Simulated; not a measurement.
# AlF3H4HfO2: two geometries relaxed, part 3 of 3

Aim: relax the geometries before and after the reaction (ligand exchange), and see whether they are two minima and how far apart in energy. Meant to form: Hf1–O7, H11–F2; to break: Hf1–F2, H11–O7. The start is a guess near the saddle point, from which both ends are pulled out.

RKS PBE-D4/def2-SVP. Earlier steps stand in the parts before.

## 7. The log goes on: pulled along the bonds that form and break, towards end B

Output, continued:

```text
relax step  14: F+E_penalty+E_count = -20196.14803109 eV  Δ(F+E_penalty+E_count) = -1.299e-2 eV  max|allowed force component| = 9.801e-1 eV/Å  E_restraint = 0.02771838 eV  max|allowed force component, restraints' pulls added| = 1.112e0 eV/Å  Δτ_max = 0.1921 Å  (36 SCF iters, accepted)
  distance Hf 0 - O 6 = 2.0403 Å
  distance H 10 - F 1 = 0.9488 Å
  distance Hf 0 - F 1 = 3.1837 Å
  distance H 10 - O 6 = 2.2210 Å
these checks for a lower state are left out or cut short: starts, cluster_reference, orbital_swaps, neighbouring_geometries, increment
1469 factors; their error is unknown
mean field evaluation 128: about -20196.0743 eV, gradient 5.3e-1 eV
mean field -20195.97836211 eV, -742.1885154816 hartree, gradient 8.0e-6 eV, S^2 0.000000; 0 other end points of the search recorded, 0 dependent functions left out
the calculation of the forces begins
reference -20195.97844286 eV, -742.1885184493 hartree; 36, 36 occupied and 104, 104 virtual orbitals, 1469 factors
relax step  15: F+E_penalty+E_count = -20196.18554554 eV  Δ(F+E_penalty+E_count) = -3.751e-2 eV  max|allowed force component| = 9.172e-1 eV/Å  E_restraint = 0.03840817 eV  max|allowed force component, restraints' pulls added| = 1.366e0 eV/Å  Δτ_max = 0.1929 Å  (38 SCF iters, accepted)
  distance Hf 0 - O 6 = 2.0360 Å
  distance H 10 - F 1 = 0.9564 Å
  distance Hf 0 - F 1 = 3.1745 Å
  distance H 10 - O 6 = 2.2032 Å
these checks for a lower state are left out or cut short: starts, cluster_reference, orbital_swaps, neighbouring_geometries, increment
1469 factors; their error is unknown
mean field -20196.01735709 eV, -742.1899485209 hartree, gradient 7.6e-6 eV, S^2 0.000000; 0 other end points of the search recorded, 0 dependent functions left out
the calculation of the forces begins
reference -20196.01743732 eV, -742.1899514694 hartree; 36, 36 occupied and 104, 104 virtual orbitals, 1469 factors
relax step  16: F+E_penalty+E_count = -20196.22465863 eV  Δ(F+E_penalty+E_count) = -3.911e-2 eV  max|allowed force component| = 8.280e-1 eV/Å  E_restraint = 0.02519412 eV  max|allowed force component, restraints' pulls added| = 1.781e-1 eV/Å  Δτ_max = 0.2000 Å  (38 SCF iters, accepted)
  distance Hf 0 - O 6 = 2.0339 Å
  distance H 10 - F 1 = 0.9363 Å
  distance Hf 0 - F 1 = 3.1706 Å
  distance H 10 - O 6 = 2.2052 Å
these checks for a lower state are left out or cut short: starts, cluster_reference, orbital_swaps, neighbouring_geometries, increment
1469 factors; their error is unknown
mean field -20196.03640605 eV, -742.1906485573 hartree, gradient 7.5e-6 eV, S^2 0.000000; 0 other end points of the search recorded, 0 dependent functions left out
the calculation of the forces begins
reference -20196.03648611 eV, -742.1906514994 hartree; 36, 36 occupied and 104, 104 virtual orbitals, 1469 factors
relax step  17: F+E_penalty+E_count = -20196.24376119 eV  Δ(F+E_penalty+E_count) = -1.910e-2 eV  max|allowed force component| = 9.221e-1 eV/Å  E_restraint = 0.02341172 eV  max|allowed force component, restraints' pulls added| = 5.766e-2 eV/Å  Δτ_max = 0.2000 Å  (38 SCF iters, accepted)
  distance Hf 0 - O 6 = 2.0353 Å
  distance H 10 - F 1 = 0.9339 Å
  distance Hf 0 - F 1 = 3.1697 Å
  distance H 10 - O 6 = 2.2025 Å
these checks for a lower state are left out or cut short: starts, cluster_reference, orbital_swaps, neighbouring_geometries, increment
1469 factors; their error is unknown
mean field -20196.02734889 eV, -742.1903157126 hartree, gradient 7.6e-6 eV, S^2 0.000000; 0 other end points of the search recorded, 0 dependent functions left out
the calculation of the forces begins
reference -20196.02742860 eV, -742.1903186419 hartree; 36, 36 occupied and 104, 104 virtual orbitals, 1469 factors
relax step  18: F+E_penalty+E_count = -20196.23462041 eV  Δ(F+E_penalty+E_count) = +9.141e-3 eV  max|allowed force component| = 8.599e-1 eV/Å  E_restraint = 0.04058236 eV  max|allowed force component, restraints' pulls added| = 1.866e0 eV/Å  Δτ_max = 0.1950 Å  (38 SCF iters, rejected (line search))
  distance Hf 0 - O 6 = 2.0376 Å
  distance H 10 - F 1 = 0.9589 Å
  distance Hf 0 - F 1 = 3.1698 Å
  distance H 10 - O 6 = 2.2041 Å
these checks for a lower state are left out or cut short: starts, cluster_reference, orbital_swaps, neighbouring_geometries, increment
1469 factors; their error is unknown
mean field evaluation 160: about -20196.1394 eV, gradient 1.6e-1 eV
mean field -20196.04210939 eV, -742.1908581510 hartree, gradient 1.1e-5 eV, S^2 0.000000; 0 other end points of the search recorded, 0 dependent functions left out
the calculation of the forces begins
reference -20196.04218930 eV, -742.1908610876 hartree; 36, 36 occupied and 104, 104 virtual orbitals, 1469 factors
relax step  19: F+E_penalty+E_count = -20196.24950926 eV  Δ(F+E_penalty+E_count) = -5.748e-3 eV  max|allowed force component| = 8.880e-1 eV/Å  E_restraint = 0.02501731 eV  max|allowed force component, restraints' pulls added| = 4.087e-1 eV/Å  Δτ_max = 0.0946 Å  (31 SCF iters, accepted)
  distance Hf 0 - O 6 = 2.0363 Å
  distance H 10 - F 1 = 0.9392 Å
  distance Hf 0 - F 1 = 3.1704 Å
  distance H 10 - O 6 = 2.2017 Å
these checks for a lower state are left out or cut short: starts, cluster_reference, orbital_swaps, neighbouring_geometries, increment
1469 factors; their error is unknown
mean field -20196.04637992 eV, -742.1910150901 hartree, gradient 1.8e-5 eV, S^2 0.000000; 0 other end points of the search recorded, 0 dependent functions left out
the calculation of the forces begins
reference -20196.04645967 eV, -742.1910180209 hartree; 36, 36 occupied and 104, 104 virtual orbitals, 1469 factors
relax step  20: F+E_penalty+E_count = -20196.25422904 eV  Δ(F+E_penalty+E_count) = -4.720e-3 eV  max|allowed force component| = 9.691e-1 eV/Å  E_restraint = 0.02451001 eV  max|allowed force component, restraints' pulls added| = 1.774e-1 eV/Å  Δτ_max = 0.0999 Å  (29 SCF iters, accepted)
  distance Hf 0 - O 6 = 2.0351 Å
  distance H 10 - F 1 = 0.9361 Å
  distance Hf 0 - F 1 = 3.1704 Å
  distance H 10 - O 6 = 2.2019 Å
these checks for a lower state are left out or cut short: starts, cluster_reference, orbital_swaps, neighbouring_geometries, increment
1469 factors; their error is unknown
mean field -20196.04987298 eV, -742.1911434577 hartree, gradient 2.6e-5 eV, S^2 0.000000; 0 other end points of the search recorded, 0 dependent functions left out
the calculation of the forces begins
reference -20196.04995262 eV, -742.1911463843 hartree; 36, 36 occupied and 104, 104 virtual orbitals, 1469 factors
relax step  21: F+E_penalty+E_count = -20196.25783037 eV  Δ(F+E_penalty+E_count) = -3.601e-3 eV  max|allowed force component| = 9.770e-1 eV/Å  E_restraint = 0.02459813 eV  max|allowed force component, restraints' pulls added| = 2.023e-1 eV/Å  Δτ_max = 0.1437 Å  (29 SCF iters, accepted)
  distance Hf 0 - O 6 = 2.0348 Å
  distance H 10 - F 1 = 0.9365 Å
  distance Hf 0 - F 1 = 3.1715 Å
  distance H 10 - O 6 = 2.2025 Å
these checks for a lower state are left out or cut short: starts, cluster_reference, orbital_swaps, neighbouring_geometries, increment
1469 factors; their error is unknown
mean field -20196.04907517 eV, -742.1911141387 hartree, gradient 2.3e-5 eV, S^2 0.000000; 0 other end points of the search recorded, 0 dependent functions left out
the calculation of the forces begins
reference -20196.04915461 eV, -742.1911170582 hartree; 36, 36 occupied and 104, 104 virtual orbitals, 1469 factors
relax step  22: F+E_penalty+E_count = -20196.25716301 eV  Δ(F+E_penalty+E_count) = +6.674e-4 eV  max|allowed force component| = 9.004e-1 eV/Å  E_restraint = 0.02681659 eV  max|allowed force component, restraints' pulls added| = 6.868e-1 eV/Å  Δτ_max = 0.1726 Å  (31 SCF iters, rejected (line search))
  distance Hf 0 - O 6 = 2.0357 Å
  distance H 10 - F 1 = 0.9429 Å
  distance Hf 0 - F 1 = 3.1724 Å
  distance H 10 - O 6 = 2.2049 Å
these checks for a lower state are left out or cut short: starts, cluster_reference, orbital_swaps, neighbouring_geometries, increment
1469 factors; their error is unknown
mean field evaluation 192: about -20196.0522 eV, gradient 2.1e-5 eV
mean field -20196.05224071 eV, -742.1912304702 hartree, gradient 2.1e-5 eV, S^2 0.000000; 0 other end points of the search recorded, 0 dependent functions left out
the calculation of the forces begins
reference -20196.05232014 eV, -742.1912333893 hartree; 36, 36 occupied and 104, 104 virtual orbitals, 1469 factors
relax step  23: F+E_penalty+E_count = -20196.26048840 eV  Δ(F+E_penalty+E_count) = -2.658e-3 eV  max|allowed force component| = 9.890e-1 eV/Å  E_restraint = 0.02352099 eV  max|allowed force component, restraints' pulls added| = 6.997e-2 eV/Å  Δτ_max = 0.0862 Å  (32 SCF iters, accepted)
  distance Hf 0 - O 6 = 2.0352 Å
  distance H 10 - F 1 = 0.9348 Å
  distance Hf 0 - F 1 = 3.1711 Å
  distance H 10 - O 6 = 2.2022 Å
1469 factors; their error is unknown
mean field -20196.05224071 eV, -742.1912304702 hartree, gradient 2.1e-5 eV, S^2 0.000000; 1 other end points of the search recorded, 0 dependent functions left out
the calculation of the forces begins
reference -20196.05232014 eV, -742.1912333893 hartree; 36, 36 occupied and 104, 104 virtual orbitals, 1469 factors
Total energy: -20196.26056784 eV, -742.1988863509 hartree
Atom 0 at    -0.292516     0.028179    -0.795188 Å, force    -0.921927    -0.121736     0.743467 eV/Å
Atom 1 at    -0.457377     0.836828     2.266598 Å, force     0.352076     0.035824    -0.168832 eV/Å
Atom 2 at     1.247246    -0.925539    -0.150422 Å, force     0.000229    -0.017301     0.011445 eV/Å
Atom 3 at     2.022573    -1.247383     0.326313 Å, force    -0.011664     0.007058    -0.000105 eV/Å
Atom 4 at    -0.072960     1.941071    -0.842001 Å, force     0.017950    -0.005907    -0.006869 eV/Å
Atom 5 at    -0.574616    -0.517652    -2.616888 Å, force     0.004884    -0.006020     0.003224 eV/Å
Atom 6 at    -2.014214    -0.440622     0.183681 Å, force     0.988963     0.303260    -0.270072 eV/Å
Atom 7 at    -3.456373    -1.381838     0.370587 Å, force    -0.049505     0.023946    -0.018098 eV/Å
Atom 8 at    -3.574556    -2.757194    -0.432213 Å, force     0.001278     0.024630     0.017007 eV/Å
Atom 9 at    -4.570413    -0.794070     1.354627 Å, force     0.040977    -0.035822    -0.011716 eV/Å
Atom 10 at    -1.315894     0.567922     2.012607 Å, force    -0.423260    -0.207931    -0.299451 eV/Å
Dipole moment:    -0.021855    -0.420008     0.304880 e Å
```

Wall time 48 s (4 threads of Intel Xeon Platinum 8259CL at 2.50GHz (Skylake/Cascade Lake), shared host); peak memory 0.23 GiB.

Step by step:

| step | energy from step 1 (eV) | largest force component (eV/Å) |
| --- | --- | --- |
| 1 | 0.0000 | 2.7478 |
| 2 | 0.3324 | 2.9155 |
| 3 | 0.2226 | 2.3794 |
| 4 | -0.4405 | 2.0991 |
| 5 | -1.0178 | 0.9746 |
| 6 | -1.3713 | 0.8483 |
| 7 | -1.6254 | 0.8858 |
| 8 | -1.8376 | 0.9530 |
| 9 | -1.9847 | 0.8961 |
| 10 | -2.0825 | 0.8966 |
| 11 | -2.1631 | 0.8833 |
| 12 | -2.2434 | 0.8877 |
| 13 | -2.3071 | 1.1592 |
| 14 | -2.3201 | 0.9801 |
| 15 | -2.3576 | 0.9172 |
| 16 | -2.3967 | 0.8280 |
| 17 | -2.4158 | 0.9221 |
| 18x | -2.4067 | 0.8599 |
| 19 | -2.4215 | 0.8880 |
| 20 | -2.4263 | 0.9691 |
| 21 | -2.4299 | 0.9770 |
| 22x | -2.4292 | 0.9004 |
| 23 | -2.4325 | 0.9890 |

Step 1 is the start. 2 steps were tried and not accepted (18, 22; marked x where the table lists them). Energies and forces in the table leave out the springs, which the log lists apart; the run stops on the force with the springs' pull added.

After: Bond lengths: Hf1–O3 1.923 Å, O3–H4 0.965 Å, Hf1–F5 1.926 Å, Hf1–F6 1.923 Å, Hf1–O7 2.035 Å, O7–Al8 1.732 Å, Al8–H9 1.597 Å, Al8–H10 1.598 Å, F2–H11 0.935 Å. Angles: Hf1–O3–H4 167.0°, O3–Hf1–F5 114.2°, O3–Hf1–F6 107.1°, O3–Hf1–O7 113.7°, F5–Hf1–F6 106.0°, F5–Hf1–O7 109.7°, F6–Hf1–O7 105.4°, Hf1–O7–Al8 151.8°, O7–Al8–H9 118.4°, O7–Al8–H10 116.5°, H9–Al8–H10 125.1°.

Pairs that crossed the distance rule for bonds on the way: came closer F2–H11; moved apart Hf1–F2, Hf1–H11.

## 8. End point B

It starts where the restrained run ended.

input.yaml

```yaml
crystal:
  periodic: [false, false, false]
  atoms:
    - { symbol: Hf, position_ang: [-0.292516, 0.028179, -0.795188] }
    - { symbol: F, position_ang: [-0.457377, 0.836828, 2.266598] }
    - { symbol: O, position_ang: [1.247246, -0.925539, -0.150422] }
    - { symbol: H, position_ang: [2.022573, -1.247383, 0.326313] }
    - { symbol: F, position_ang: [-0.07296, 1.941071, -0.842001] }
    - { symbol: F, position_ang: [-0.574616, -0.517652, -2.616888] }
    - { symbol: O, position_ang: [-2.014214, -0.440622, 0.183681] }
    - { symbol: Al, position_ang: [-3.456373, -1.381838, 0.370587] }
    - { symbol: H, position_ang: [-3.574556, -2.757194, -0.432213] }
    - { symbol: H, position_ang: [-4.570413, -0.79407, 1.354627] }
    - { symbol: H, position_ang: [-1.315894, 0.567922, 2.012607] }
basis:
  gaussian: { orbitals: def2-SVP }
hamiltonian:
  xc: pbe
  dispersion: d4
relax:
  f_tol: 0.03
  max_steps: 50
```

Launch:

```bash
$ dft run input.yaml --threads 4 --pin off --max-ram 5120MiB --backend cpu --events-out ev --progress --plain --runs-dir out
```

Output, shortened:

```text
Warning: RAYON_NUM_THREADS=4 ignored (pool sized by the plan → 4); use --threads N
[...]
[... 1 set-up line as earlier in the session ...]
[...]
1469 factors; their error is unknown
[...]
mean field -20196.05223668 eV, -742.1912303220 hartree, gradient 3.5e-5 eV, S^2 0.000000; 0 other end points of the search recorded, 0 dependent functions left out
[...]
reference -20196.05231567 eV, -742.1912332251 hartree; 36, 36 occupied and 104, 104 virtual orbitals, 1469 factors
[...]
relax step  19: F+E_penalty+E_count = -20197.52576180 eV  Δ(F+E_penalty+E_count) = -1.385e-1 eV  max|allowed force component| = 3.345e-1 eV/Å  Δτ_max = 0.1950 Å  (37 SCF iters, accepted)
[...]
relax step  25: F+E_penalty+E_count = -20198.30605908 eV  Δ(F+E_penalty+E_count) = -4.075e-2 eV  max|allowed force component| = 2.847e-1 eV/Å  Δτ_max = 0.1604 Å  (37 SCF iters, accepted)
relax step  26: F+E_penalty+E_count = -20198.32602035 eV  Δ(F+E_penalty+E_count) = -1.996e-2 eV  max|allowed force component| = 6.461e-1 eV/Å  Δτ_max = 0.1944 Å  (37 SCF iters, accepted)
```

## 9. The log goes on: end point B relaxed

Output, continued:

```text
relax step  27: F+E_penalty+E_count = -20198.35025881 eV  Δ(F+E_penalty+E_count) = -2.424e-2 eV  max|allowed force component| = 3.775e-1 eV/Å  Δτ_max = 0.2000 Å  (35 SCF iters, accepted)
relax step  28: F+E_penalty+E_count = -20198.32667841 eV  Δ(F+E_penalty+E_count) = +2.358e-2 eV  max|allowed force component| = 6.191e-1 eV/Å  Δτ_max = 0.1752 Å  (34 SCF iters, rejected (line search))
[...]
mean field -20198.13752338 eV, -742.2678631947 hartree, gradient 2.4e-5 eV, S^2 0.000000; 0 other end points of the search recorded, 0 dependent functions left out
the calculation of the forces begins
reference -20198.13760155 eV, -742.2678660674 hartree; 36, 36 occupied and 104, 104 virtual orbitals, 1469 factors
relax step  29: F+E_penalty+E_count = -20198.36467580 eV  Δ(F+E_penalty+E_count) = -1.442e-2 eV  max|allowed force component| = 2.118e-1 eV/Å  Δτ_max = 0.0835 Å  (31 SCF iters, accepted)
these checks for a lower state are left out or cut short: starts, cluster_reference, orbital_swaps, neighbouring_geometries, increment
1469 factors; their error is unknown
mean field -20198.14118041 eV, -742.2679975883 hartree, gradient 7.9e-6 eV, S^2 0.000000; 0 other end points of the search recorded, 0 dependent functions left out
the calculation of the forces begins
reference -20198.14125827 eV, -742.2680004495 hartree; 36, 36 occupied and 104, 104 virtual orbitals, 1469 factors
relax step  30: F+E_penalty+E_count = -20198.36883965 eV  Δ(F+E_penalty+E_count) = -4.164e-3 eV  max|allowed force component| = 2.015e-1 eV/Å  Δτ_max = 0.1000 Å  (36 SCF iters, accepted)
these checks for a lower state are left out or cut short: starts, cluster_reference, orbital_swaps, neighbouring_geometries, increment
1469 factors; their error is unknown
mean field evaluation 256: about -20198.1435 eV, gradient 7.2e-6 eV
mean field -20198.14345120 eV, -742.2680810384 hartree, gradient 7.2e-6 eV, S^2 0.000000; 0 other end points of the search recorded, 0 dependent functions left out
the calculation of the forces begins
reference -20198.14352900 eV, -742.2680838974 hartree; 36, 36 occupied and 104, 104 virtual orbitals, 1469 factors
relax step  31: F+E_penalty+E_count = -20198.37095936 eV  Δ(F+E_penalty+E_count) = -2.120e-3 eV  max|allowed force component| = 2.319e-1 eV/Å  Δτ_max = 0.0262 Å  (31 SCF iters, accepted)
these checks for a lower state are left out or cut short: starts, cluster_reference, orbital_swaps, neighbouring_geometries, increment
1469 factors; their error is unknown
mean field -20198.14488090 eV, -742.2681335787 hartree, gradient 7.5e-6 eV, S^2 0.000000; 0 other end points of the search recorded, 0 dependent functions left out
the calculation of the forces begins
reference -20198.14495866 eV, -742.2681364365 hartree; 36, 36 occupied and 104, 104 virtual orbitals, 1469 factors
relax step  32: F+E_penalty+E_count = -20198.37238904 eV  Δ(F+E_penalty+E_count) = -1.430e-3 eV  max|allowed force component| = 5.904e-2 eV/Å  Δτ_max = 0.0175 Å  (30 SCF iters, accepted)
these checks for a lower state are left out or cut short: starts, cluster_reference, orbital_swaps, neighbouring_geometries, increment
1469 factors; their error is unknown
mean field -20198.14483008 eV, -742.2681317111 hartree, gradient 7.7e-6 eV, S^2 0.000000; 0 other end points of the search recorded, 0 dependent functions left out
the calculation of the forces begins
reference -20198.14490783 eV, -742.2681345683 hartree; 36, 36 occupied and 104, 104 virtual orbitals, 1469 factors
relax step  33: F+E_penalty+E_count = -20198.37241917 eV  Δ(F+E_penalty+E_count) = -3.013e-5 eV  max|allowed force component| = 5.614e-2 eV/Å  Δτ_max = 0.0064 Å  (31 SCF iters, accepted)
these checks for a lower state are left out or cut short: starts, cluster_reference, orbital_swaps, neighbouring_geometries, increment
1469 factors; their error is unknown
mean field -20198.14542819 eV, -742.2681536913 hartree, gradient 7.5e-6 eV, S^2 0.000000; 0 other end points of the search recorded, 0 dependent functions left out
the calculation of the forces begins
reference -20198.14550590 eV, -742.2681565472 hartree; 36, 36 occupied and 104, 104 virtual orbitals, 1469 factors
relax step  34: F+E_penalty+E_count = -20198.37295223 eV  Δ(F+E_penalty+E_count) = -5.331e-4 eV  max|allowed force component| = 3.269e-2 eV/Å  Δτ_max = 0.0191 Å  (30 SCF iters, accepted)
these checks for a lower state are left out or cut short: starts, cluster_reference, orbital_swaps, neighbouring_geometries, increment
1469 factors; their error is unknown
mean field -20198.14572523 eV, -742.2681646074 hartree, gradient 7.5e-6 eV, S^2 0.000000; 0 other end points of the search recorded, 0 dependent functions left out
the calculation of the forces begins
reference -20198.14580289 eV, -742.2681674614 hartree; 36, 36 occupied and 104, 104 virtual orbitals, 1469 factors
relax step  35: F+E_penalty+E_count = -20198.37323898 eV  Δ(F+E_penalty+E_count) = -2.868e-4 eV  max|allowed force component| = 1.801e-2 eV/Å  Δτ_max = 0.0197 Å  (31 SCF iters, accepted)
1469 factors; their error is unknown
mean field evaluation 288: about -20182.6254 eV, gradient 9.6e1 eV
mean field -20198.14572523 eV, -742.2681646074 hartree, gradient 7.5e-6 eV, S^2 0.000000; 1 other end points of the search recorded, 0 dependent functions left out
the calculation of the forces begins
reference -20198.14580289 eV, -742.2681674614 hartree; 36, 36 occupied and 104, 104 virtual orbitals, 1469 factors
Total energy: -20198.37331665 eV, -742.2765284376 hartree
Atom 0 at    -0.237249     0.322669     0.044211 Å, force    -0.014754    -0.018014    -0.009917 eV/Å
Atom 1 at     0.240368     1.198598     1.695105 Å, force    -0.001033     0.002077     0.007710 eV/Å
Atom 2 at     1.216637    -0.883977    -0.272909 Å, force     0.015266     0.002028     0.009963 eV/Å
Atom 3 at     2.066321    -1.337870    -0.337731 Å, force    -0.014173     0.000738    -0.006275 eV/Å
Atom 4 at    -0.215859     1.846713    -1.128682 Å, force    -0.002339     0.001473    -0.002123 eV/Å
Atom 5 at    -1.704746    -0.663219    -1.209708 Å, force    -0.006656     0.002066     0.016232 eV/Å
Atom 6 at    -1.933909    -0.415854     1.166772 Å, force     0.004302     0.007843     0.000045 eV/Å
Atom 7 at    -3.051876    -1.250182    -0.091349 Å, force     0.014547     0.005144    -0.012655 eV/Å
Atom 8 at    -2.985750    -2.838876     0.029556 Å, force    -0.002330    -0.002888     0.000745 eV/Å
Atom 9 at    -4.382069    -0.404917    -0.334804 Å, force     0.002363    -0.000143    -0.000756 eV/Å
Atom 10 at    -2.070969    -0.263383     2.117239 Å, force     0.004808    -0.000323    -0.002968 eV/Å
Dipole moment:     0.242404    -0.372323     0.359485 e Å
```

Run time: 77 s. Hardware: 4 threads of Intel Xeon Platinum 8259CL at 2.50GHz (Skylake/Cascade Lake), shared host; peak memory 0.23 GiB.

The steps of the relaxation, one in 2:

| step | energy from step 1 (eV) | largest force component (eV/Å) |
| --- | --- | --- |
| 1 | 0.0000 | 0.9891 |
| 3 | -0.2740 | 0.6653 |
| 5 | -0.3775 | 1.5050 |
| 7 | -0.4293 | 0.4578 |
| 9 | -0.4600 | 0.2253 |
| 11 | -0.7388 | 0.8149 |
| 13 | -0.8590 | 1.0987 |
| 15 | -0.9711 | 0.2455 |
| 17 | -1.0551 | 0.7852 |
| 19 | -1.2653 | 0.3345 |
| 21 | -1.6982 | 0.6218 |
| 23 | -1.9619 | 0.5051 |
| 25 | -2.0456 | 0.2847 |
| 27 | -2.0898 | 0.3775 |
| 29 | -2.1042 | 0.2118 |
| 31 | -2.1105 | 0.2319 |
| 33 | -2.1119 | 0.0561 |
| 35 | -2.1128 | 0.0180 |

Step 1 is the start. 1 step was tried and not accepted (28; marked x where the table lists them).

After: Bond lengths: Hf1–F2 1.929 Å, Hf1–O3 1.916 Å, O3–H4 0.965 Å, Hf1–F5 1.923 Å, Hf1–F6 2.167 Å, Hf1–O7 2.164 Å, F6–Al8 1.847 Å, O7–Al8 1.879 Å, Al8–H9 1.595 Å, Al8–H10 1.595 Å, O7–H11 0.972 Å. Angles (14 of 21 angles, heavy atoms first): F2–Hf1–O3 103.9°, F2–Hf1–F5 99.2°, F2–Hf1–F6 150.4°, F2–Hf1–O7 84.6°, O3–Hf1–F5 112.9°, O3–Hf1–F6 97.6°, O3–Hf1–O7 117.8°, F5–Hf1–F6 90.9°, F5–Hf1–O7 126.5°, F6–Hf1–O7 67.3°, Hf1–F6–Al8 106.7°, Hf1–O7–Al8 105.7°, F6–Al8–O7 80.2°, Hf1–O3–H4 167.2°.

Pairs that crossed the distance rule for bonds on the way: came closer Hf1–F2, Hf1–Al8, F6–Al8, O7–H11; moved apart F2–H11.

## 10. Outcome

The summary covers parts 1 to 3.

```
                           quantity                     value
                              end A  21 moves, 1.286 eV lower
                              end B  33 moves, 2.113 eV lower
largest difference between the ends                    0.05 Å
            end B relative to end A                 +0.000 eV
```

In words: The two relaxations end at one structure, within 0.05 Å: no second minimum was found from this start, which doesn't rule one out.
